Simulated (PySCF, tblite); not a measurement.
# C₅H₈GeO₂S₂: geometry, infrared bands and NMR shifts

What infrared bands and NMR shifts should C₅H₈GeO₂S₂ (`CSC(=C=S)[CH2][GeH2][C](=O)O`) show?

The runs use tblite 0.8.0 and PySCF 2.14.0, with density-fitted response routines of our own; the level of theory stands in each step. All values are computed, except where a source is named. Atoms count from 0, in the outputs and in this text.

**1. The molecule as given**

18 atoms, charge 0, multiplicity 1; geometry from: force field or distance geometry start.

Bonds of the start (Å): C0–S1 1.83, S1–C2 1.77, C2–C3 1.31, C3–S4 1.61, C2–C5 1.51, C5–Ge6 1.95, Ge6–C7 1.92, C7–O8 1.26, C7–O9 1.39, C0–H10 1.10, C0–H11 1.12, C0–H12 1.11, C5–H13 1.12, C5–H14 1.12, Ge6–H15 1.56, Ge6–H16 1.54, O9–H17 1.01.

**2. Optimising the geometry with GFN2-xTB**

The job: settings as JSON, then the geometry in Å.

```
{"job": {"kind": "relax", "xc": "GFN2-xTB", "basis": "xTB"}, "charge": 0, "multiplicity": 1}
C      2.293100    -1.059200     1.271000
S      2.774400     0.459700     0.378700
C      1.108500     0.887000    -0.060100
C      0.432500     1.723100     0.691300
S     -0.389300     2.730100     1.649400
C      0.521700     0.426600    -1.371800
Ge    -0.996300    -0.757500    -1.090700
C     -2.437000     0.212000    -0.279800
O     -3.095600     1.030900    -0.967600
O     -2.743100     0.016500     1.065300
H      3.179700    -1.519900     1.728700
H      1.552500    -0.815600     2.075200
H      1.828500    -1.777700     0.571100
H      1.300000    -0.132300    -1.944900
H      0.203300     1.308600    -1.975200
H     -0.591700    -1.935500    -0.152200
H     -1.459800    -1.318400    -2.451700
H     -3.490100     0.528100     1.505200
```

On the command line:

```bash
$ OMP_NUM_THREADS=1 python probes_run.py task.json out
```

This one command runs all jobs of the session in turn.

What it wrote:

```text
step      E/eV     max force
  0    -850.13323    4.911
  1    -850.43236    4.569
  2    -850.59543    0.996
  3    -850.62419    0.559
  4    -850.66388    0.773
  5    -850.68507    0.525
  6    -850.70269    0.339
  7    -850.71144    0.232
  8    -850.71781    0.232
  9    -850.72299    0.145
 10    -850.72650    0.180
 11    -850.72908    0.138
 12    -850.73156    0.146
 13    -850.73488    0.166
 14    -850.73961    0.213
 15    -850.74476    0.219
 16    -850.74838    0.163
 17    -850.75053    0.132
 18    -850.75234    0.123
 19    -850.75440    0.151
 20    -850.75652    0.133
 21    -850.75807    0.082
 22    -850.75900    0.066
 23    -850.75977    0.076
 24    -850.76067    0.093
 25    -850.76148    0.076
 26    -850.76197    0.058
 27    -850.76224    0.034
 28    -850.76246    0.032
 29    -850.76271    0.050
 30    -850.76295    0.048
 31    -850.76313    0.043
 32    -850.76327    0.029
 33    -850.76341    0.043
 34    -850.76356    0.053
 35    -850.76370    0.040
 36    -850.76380    0.023
 37    -850.76388    0.022
 38    -850.76396    0.032
 39    -850.76405    0.036
 40    -850.76415    0.026
 41    -850.76425    0.028
 42    -850.76435    0.028
 43    -850.76445    0.030
 44    -850.76455    0.032
 45    -850.76467    0.029
 46    -850.76481    0.029
 47    -850.76496    0.030
 48    -850.76509    0.027
 49    -850.76520    0.023
 50    -850.76529    0.023
 51    -850.76539    0.030
 52    -850.76549    0.026
 53    -850.76558    0.024
 54    -850.76567    0.020
 55    -850.76576    0.035
 56    -850.76588    0.046
 57    -850.76600    0.040
 58    -850.76612    0.028
 59    -850.76624    0.025
 60    -850.76636    0.033
 61    -850.76651    0.040
 62    -850.76669    0.038
 63    -850.76691    0.038
 64    -850.76717    0.044
 65    -850.76747    0.050
 66    -850.76782    0.052
 67    -850.76821    0.068
 68    -850.76860    0.076
 69    -850.76894    0.062
 70    -850.76922    0.049
 71    -850.76950    0.046
 72    -850.76980    0.051
 73    -850.77009    0.049
 74    -850.77032    0.030
 75    -850.77046    0.025
 76    -850.77058    0.027
 77    -850.77071    0.035
 78    -850.77085    0.032
 79    -850.77093    0.020
 80    -850.77097    0.019
 81    -850.77102    0.024
 82    -850.77110    0.033
 83    -850.77121    0.032
 84    -850.77131    0.025
 85    -850.77137    0.017
 86    -850.77142    0.018
 87    -850.77149    0.023
 88    -850.77160    0.033
 89    -850.77172    0.030
 90    -850.77181    0.026
 91    -850.77187    0.026
 92    -850.77194    0.026
 93    -850.77203    0.029
 94    -850.77217    0.026
 95    -850.77227    0.020
 96    -850.77235    0.023
 97    -850.77244    0.027
 98    -850.77256    0.025
 99    -850.77270    0.028
100    -850.77284    0.035
101    -850.77301    0.037
102    -850.77329    0.044
103    -850.77381    0.065
104    -850.77463    0.083
105    -850.77559    0.120
106    -850.77617    0.162
107    -850.77656    0.182
108    -850.77739    0.159
109    -850.77793    0.054
110    -850.77893    0.171
111    -850.78026    0.211
112    -850.78097    0.200
113    -850.78150    0.076
114    -850.78183    0.080
115    -850.78225    0.072
116    -850.78258    0.058
117    -850.78286    0.025
118    -850.78296    0.036
119    -850.78304    0.034
120    -850.78315    0.029
121    -850.78326    0.023
122    -850.78335    0.023
123    -850.78343    0.027
124    -850.78351    0.022
125    -850.78363    0.031
126    -850.78380    0.044
127    -850.78399    0.039
128    -850.78413    0.039
129    -850.78424    0.039
130    -850.78434    0.025
131    -850.78446    0.037
132    -850.78462    0.049
133    -850.78478    0.059
134    -850.78496    0.054
135    -850.78513    0.039
136    -850.78528    0.032
137    -850.78540    0.036
138    -850.78555    0.042
139    -850.78572    0.040
140    -850.78591    0.043
141    -850.78609    0.043
142    -850.78624    0.031
143    -850.78635    0.026
144    -850.78643    0.025
145    -850.78647    0.013
146    -850.78649    0.020
147    -850.78651    0.009
```

Along the way: (not every step is listed)

| step | energy from step 0 (eV) | largest force (eV/Å) |
| --- | --- | --- |
| 0 | 0.0000 | 4.9112 |
| 1 | -0.2991 | 4.5693 |
| 2 | -0.4622 | 0.9959 |
| 3 | -0.4910 | 0.5590 |
| 4 | -0.5306 | 0.7725 |
| 5 | -0.5518 | 0.5248 |
| 6 | -0.5695 | 0.3392 |
| 7 | -0.5782 | 0.2323 |
| 8 | -0.5846 | 0.2323 |
| 21 | -0.6248 | 0.0816 |
| 34 | -0.6303 | 0.0529 |
| 47 | -0.6317 | 0.0300 |
| 60 | -0.6331 | 0.0330 |
| 73 | -0.6369 | 0.0491 |
| 86 | -0.6382 | 0.0176 |
| 99 | -0.6395 | 0.0280 |
| 112 | -0.6477 | 0.2004 |
| 125 | -0.6504 | 0.0307 |
| 138 | -0.6523 | 0.0420 |
| 142 | -0.6530 | 0.0310 |
| 143 | -0.6531 | 0.0258 |
| 144 | -0.6532 | 0.0252 |
| 145 | -0.6532 | 0.0128 |
| 146 | -0.6533 | 0.0195 |
| 147 | -0.6533 | 0.0094 |

Close pairs (by a distance rule), those that changed most:

| bond | before (Å) | after (Å) | change (Å) |
| --- | --- | --- | --- |
| Ge6–C7 | 1.917 | 1.986 | +0.070 |
| C5–Ge6 | 1.946 | 2.006 | +0.061 |
| C7–O9 | 1.393 | 1.334 | -0.059 |
| C7–O8 | 1.256 | 1.197 | -0.059 |
| C3–S4 | 1.615 | 1.560 | -0.055 |
| Ge6–H15 | 1.560 | 1.507 | -0.053 |
| Ge6–H16 | 1.543 | 1.503 | -0.041 |
| C0–H11 | 1.120 | 1.086 | -0.034 |

The end geometry stands in the next job.

**3. Infrared spectrum with GFN2-xTB**

The job: settings as JSON, then the geometry in Å.

```
{"job": {"kind": "ir", "xc": "GFN2-xTB", "basis": "xTB"}, "charge": 0, "multiplicity": 1}
C      1.784678    -1.045153     1.413439
S      2.461746     0.459126     0.638424
C      0.996497     1.055746    -0.209071
C      0.425006     2.007118     0.470515
S     -0.171105     3.136926     1.365412
C      0.584757     0.452040    -1.506471
Ge    -0.953920    -0.821053    -1.313544
C     -2.251675     0.022607    -0.068666
O     -3.226040     0.658681    -0.351333
O     -1.839976    -0.176407     1.184369
H      2.534753    -1.395314     2.114911
H      0.865892    -0.793350     1.934432
H      1.603082    -1.797574     0.650194
H      1.439530    -0.059487    -1.948388
H      0.267434     1.239163    -2.194801
H     -0.520705    -2.134421    -0.715877
H     -1.592312    -1.076439    -2.649756
H     -2.416401     0.274111     1.827930
```

What it wrote:

```text
mode    cm-1     km/mol
  1      24.5      0.93
  2      28.6      1.78
  3      36.0      0.51
  4      49.4      2.70
  5      64.4      0.53
  6      87.3      4.88
  7     108.6      1.57
  8     134.0      0.16
  9     185.4      1.00
 10     198.3      0.87
 11     246.7      1.84
 12     271.6      0.13
 13     341.5     20.63
 14     375.3      9.76
 15     414.7     26.51
 16     432.8     13.01
 17     444.3     15.76
 18     539.8     30.02
 19     596.9     14.02
 20     612.6    162.31
 21     628.1     30.95
 22     662.1    121.16
 23     697.3    105.52
 24     710.1     14.24
 25     744.1     64.11
 26     804.5    229.30
 27     882.9     11.06
 28     937.0      1.40
 29     938.3     13.35
 30    1105.7    176.84
 31    1112.7     57.30
 32    1147.6     28.28
 33    1171.0      7.43
 34    1193.5     22.62
 35    1305.7      1.00
 36    1416.3      2.03
 37    1434.6     12.38
 38    1439.5      5.68
 39    1775.6    349.46
 40    1863.6    375.67
 41    1931.5    190.82
 42    2013.8    512.68
 43    2938.2     11.70
 44    2980.0      5.41
 45    3013.2      5.74
 46    3035.8      2.41
 47    3059.2      3.22
 48    3357.8     13.34
```

Which atoms move in the most intense modes:

| cm⁻¹ | km/mol | atoms |
| --- | --- | --- |
| 613 | 162.3 | H15 33 %, C7 16 %, H17 10 % |
| 662 | 121.2 | H16 25 %, H17 16 %, O8 15 %, C7 11 % |
| 804 | 229.3 | H15 50 %, H16 45 % |
| 1106 | 176.8 | O9 46 %, C7 29 %, H17 15 % |
| 1776 | 349.5 | C7 59 %, O8 38 % |
| 1864 | 375.7 | C3 64 %, C2 32 % |
| 1932 | 190.8 | H15 69 %, H16 29 % |
| 2014 | 512.7 | H16 68 %, H15 30 % |

**4. Nuclear shieldings: PBE0/pcSseg-1**

Settings changed since step 3:

```diff
@@ -1,2 +1,2 @@
-{"job": {"kind": "ir", "xc": "GFN2-xTB", "basis": "xTB"}, "charge": 0, "multiplicity": 1}
+{"job": {"kind": "nmr", "xc": "PBE0", "basis": "pcSseg-1"}, "charge": 0, "multiplicity": 1}
 C      1.784678    -1.045153     1.413439
```

With the program's defaults for keys left out, this is: GIAO PBE0/pcSseg-1 NMR shielding, non-relativistic, gas phase.

What it wrote:

```text
coarse grid: 76088 points
cycle   1  E = -3217.7208842837  dE =  8.480e-01  |g| = 1.230e+00  |ddm| = 4.386e+00
cycle   2  E = -3217.3094437653  dE =  4.114e-01  |g| = 1.896e+00  |ddm| = 1.808e+00
cycle   3  E = -3217.8779583040  dE = -5.685e-01  |g| = 4.578e-01  |ddm| = 1.388e+00
cycle   4  E = -3217.9134741598  dE = -3.552e-02  |g| = 1.297e-01  |ddm| = 3.432e-01
cycle   5  E = -3217.9160413315  dE = -2.567e-03  |g| = 4.310e-02  |ddm| = 1.220e-01
cycle   6  E = -3217.9163616145  dE = -3.203e-04  |g| = 1.603e-02  |ddm| = 5.714e-02
cycle   7  E = -3217.9164230929  dE = -6.148e-05  |g| = 6.298e-03  |ddm| = 2.642e-02
cycle   8  E = -3217.9164325528  dE = -9.460e-06  |g| = 1.171e-03  |ddm| = 7.277e-03
final grid: 157968 points
cycle   9  E = -3217.9164734545  dE =  4.446e-07  |g| = 2.017e-03  |ddm| = 4.402e-03
cycle  10  E = -3217.9164705301  dE =  2.924e-06  |g| = 4.105e-03  |ddm| = 5.188e-03
cycle  11  E = -3217.9164742740  dE = -3.744e-06  |g| = 4.479e-04  |ddm| = 3.817e-03
cycle  12  E = -3217.9164743142  dE = -4.016e-08  |g| = 6.083e-05  |ddm| = 4.994e-04
cycle  13  E = -3217.9164743150  dE = -8.440e-10  |g| = 2.585e-05  |ddm| = 9.704e-05
converged SCF energy = -3217.9164743150

GIAO shielding tensors (ppm)
atom      isotropic    diamagn.    paramagn.     s11        s22        s33       span
  0 C      161.779     251.409     -89.630    140.475    160.819    184.042     43.567
  1 S      436.296    1054.954    -618.658    247.660    387.396    673.831    426.171
  2 C      102.189     259.088    -156.899     24.264    138.820    143.483    119.219
  3 C      -77.703     265.324    -343.026   -179.540    -57.084      3.517    183.057
  4 S      174.754    1058.704    -883.950   -221.865    179.443    566.685    788.550
  5 C      169.606     248.581     -78.975    146.231    171.403    191.184     44.952
  6 Ge    1508.844    2754.630   -1245.786   1473.635   1477.976   1574.921    101.286
  7 C        5.940     252.295    -246.355   -101.715     42.812     76.725    178.440
  8 O     -178.452     400.953    -579.405   -501.162   -258.120    223.927    725.088
  9 O       91.912     394.917    -303.005    -80.121    132.455    223.401    303.523
 10 H       29.538      28.581       0.957     24.369     26.361     37.884     13.516
 11 H       28.922      31.187      -2.265     24.668     27.986     34.112      9.444
 12 H       28.831      31.299      -2.467     24.192     28.163     34.139      9.947
 13 H       30.123      30.113       0.010     24.728     28.615     37.025     12.297
 14 H       28.519      29.587      -1.068     23.188     27.406     34.962     11.775
 15 H       27.234      29.157      -1.923     21.309     23.381     37.013     15.705
 16 H       27.413      28.251      -0.838     20.941     21.450     39.850     18.909
 17 H       24.911      30.919      -6.008     17.461     24.186     33.085     15.624
```

It took 88 s on 1 thread of Arm Neoverse V2, shared host; peak memory 1.2 GiB.

The references, computed at this level on geometries of the same kind, shield at (ppm): ¹H TMS 31.72, ¹³C TMS 186.9, ¹⁷O H2O 336.1, ³³S CS2 504, ⁷³Ge GeMe4 1331. Their shielding less the atom's gives the shift. The references are single molecules in the gas phase, so shifts against H2O, NH3, PH3, H3PO4 or CFCl3 are not on the usual liquid scales and can be off by tens of ppm. Atoms listed in one row are averaged.

| atoms | environment | σ (ppm) | δ (ppm) |
| --- | --- | --- | --- |
| C3 | cumulene carbon | -77.7 | 264.6 |
| C7 | carbonyl carbon | 5.9 | 181.0 |
| C2 | fully substituted alkene carbon | 102.2 | 84.7 |
| C0 | methyl carbon bonded to S | 161.8 | 25.1 |
| C5 | allylic sp3 CH2 bonded to Ge | 169.6 | 17.3 |
| H17 | hydrogen on an acid hydroxyl oxygen | 24.91 | 6.81 |
| H15, H16 | hydrogen on a germanium bonded to 2 C | 27.32 | 4.39 |
| H10, H11, H12 | hydrogen on a methyl carbon bonded to S | 29.10 | 2.62 |
| H13, H14 | hydrogen on an allylic sp3 CH2 bonded to Ge | 29.32 | 2.40 |
| S4 | thione sulfur | 175 | 329 |
| S1 | sulfide sulfur | 436 | 67 |
| Ge6 | germanium bonded to 2 C, 2 H | 1509 | -178 |
| O8 | carbonyl oxygen | -178.5 | 514.5 |
| O9 | acid hydroxyl oxygen | 91.9 | 244.2 |

Charges from the same density, by scheme (e):

| atoms | Mulliken | IAO | Hirshfeld | ESP fit |
| --- | --- | --- | --- | --- |
| C0 | -0.39 | -0.51 | -0.12 | -0.26 |
| S1 | 0.08 | 0.17 | 0.04 | -0.11 |
| C2 | -0.54 | -0.20 | -0.06 | -0.08 |
| C3 | 0.15 | -0.08 | 0.01 | -0.06 |
| S4 | 0.02 | 0.09 | -0.03 | -0.01 |
| C5 | -0.32 | -0.48 | -0.14 | 0.02 |
| Ge6 | 0.47 | 0.58 | 0.34 | 0.31 |
| C7 | 0.20 | 0.32 | 0.12 | 0.54 |
| O8 | -0.38 | -0.43 | -0.27 | -0.49 |
| O9 | -0.36 | -0.47 | -0.16 | -0.58 |

Mayer bond orders: C0–S1 0.97, S1–C2 1.13, C2–C3 1.57, C3–S4 1.94, C2–C5 1.03, C5–Ge6 0.94, Ge6–C7 0.74, C7–O8 1.93, C7–O9 1.09.

Orbitals, density, ELF and potential are computed afterwards from the orbital file.

Frontier orbitals at PBE0/pcSseg-1, with the share of their density that lies nearest to each atom:

| orbital | energy (eV) | lies on |
| --- | --- | --- |
| HOMO | -6.33 | S4 42 %; C2 26 %; C3 10 % |
| LUMO | -2.36 | C3 41 %; S4 36 %; S1 12 % |

ELF in a plane through or near 7 of the atoms.

Values, 10 rows by 14 columns:
```
0.00 0.00 0.00 0.00 0.00 0.00 0.00 0.00 0.00 0.00 0.00 0.00 0.00 0.00
0.00 0.00 0.00 0.00 0.00 0.00 0.00 0.00 0.00 0.02 0.01 0.00 0.00 0.00
0.00 0.00 0.00 0.00 0.00 0.00 0.00 0.04 0.22 0.99 1.00 0.22 0.00 0.00
0.00 0.00 0.00 0.00 0.04 0.02 0.03 0.43 0.17 0.85 0.99 0.48 0.00 0.00
0.00 0.00 0.02 0.11 0.81 0.89 0.02 0.37 0.65 0.18 0.07 0.00 0.00 0.00
0.00 0.00 0.93 0.99 0.53 0.73 0.05 0.03 0.39 0.37 0.61 0.68 0.11 0.00
0.00 0.00 0.35 0.62 0.60 0.99 0.06 0.84 0.59 0.49 0.75 0.77 0.10 0.00
0.00 0.00 0.00 0.00 0.01 0.05 0.00 0.15 0.91 0.73 0.09 0.21 0.00 0.00
0.00 0.00 0.00 0.00 0.00 0.00 0.00 0.00 0.21 0.08 0.00 0.00 0.00 0.00
0.00 0.00 0.00 0.00 0.00 0.00 0.00 0.00 0.00 0.00 0.00 0.00 0.00 0.00
```
The map spans 11.9 Å across and 10.2 Å up, centred on the molecule. Atoms in the plane (x, y in Å): C0 (-2.3, -0.2), Ge6 (1.3, 1.2), C7 (2.1, -0.6), O9 (1.1, -1.5), H11 (-1.7, -1.0), H16 (2.4, 2.2), H17 (1.5, -2.4).

log10 of the density (e/Å³) in the same plane.

Ten even steps from '0' (-4.0) to '9' (1.8):
```
0000000000000000000000000000
0000000000000000001000000000
0000000000000011122211000000
0000000000001122333332100000
0000000000112233455543210000
0000000111123345556654310000
0000012233333456766654320000
0001223455544567996554210000
0001234566644467986543320000
0012456677654455666654432000
0013467787654345677766543100
0012456667754456777777653200
0002345556654467876677653100
0001223344443457776555542100
0000011222222345665444321000
0000000011111234554322210000
0000000000000012333210000000
0000000000000000110000000000
0000000000000000000000000000
0000000000000000000000000000
```
The map spans 11.9 Å across and 10.2 Å up, centred on the molecule. Atoms in the plane (x, y in Å): C0 (-2.3, -0.2), Ge6 (1.3, 1.2), C7 (2.1, -0.6), O9 (1.1, -1.5), H11 (-1.7, -1.0), H16 (2.4, 2.2), H17 (1.5, -2.4).

On the surface of density 0.002 e/bohr³ the electrostatic potential runs from -1.47 V near O8 to 2.06 V near H17.

**5. What came out**

```
                                                              quantity                               value
                             strongest single infrared mode (GFN2-xTB)               2014 cm⁻¹, 513 km/mol
                                          zero-point energy (GFN2-xTB)                       70.8 kcal/mol
                                ¹³C shifts against TMS (PBE0/pcSseg-1)  264.6, 181.0, 84.7, 25.1, 17.3 ppm
¹H shifts against TMS (PBE0/pcSseg-1, means over atoms taken as alike)          6.81, 4.39, 2.62, 2.40 ppm
                                ³³S shifts against CS2 (PBE0/pcSseg-1)                         329, 67 ppm
                             ⁷³Ge shifts against GeMe4 (PBE0/pcSseg-1)                            -178 ppm
                                ¹⁷O shifts against H2O (PBE0/pcSseg-1)                    514.5, 244.2 ppm
                                 surface potential, least and greatest                  -1.47 V and 2.06 V
```

Over 147 steps the energy fell by 0.653 eV; of the close pairs, Ge6–C7 changed most, 1.917 to 1.986 Å. All 48 modes are real, so the xTB geometry is a minimum. The strongest single mode, at 2014 cm⁻¹, moves mainly H16. Unscaled tight-binding wavenumbers are off by several per cent, some by more. Its intensities can rank the bands wrongly. At PBE0/pcSseg-1: The largest span, 789 ppm, is at S4, where the paramagnetic term is -884 ppm. At PBE0/pcSseg-1, counted by nearest atom on the grid, the HOMO lies on S4 42 %; C2 26 %, the LUMO on C3 41 %; S4 36 %. Spin-orbit coupling is left out, which matters for shieldings and couplings at and beside the heavy atoms.
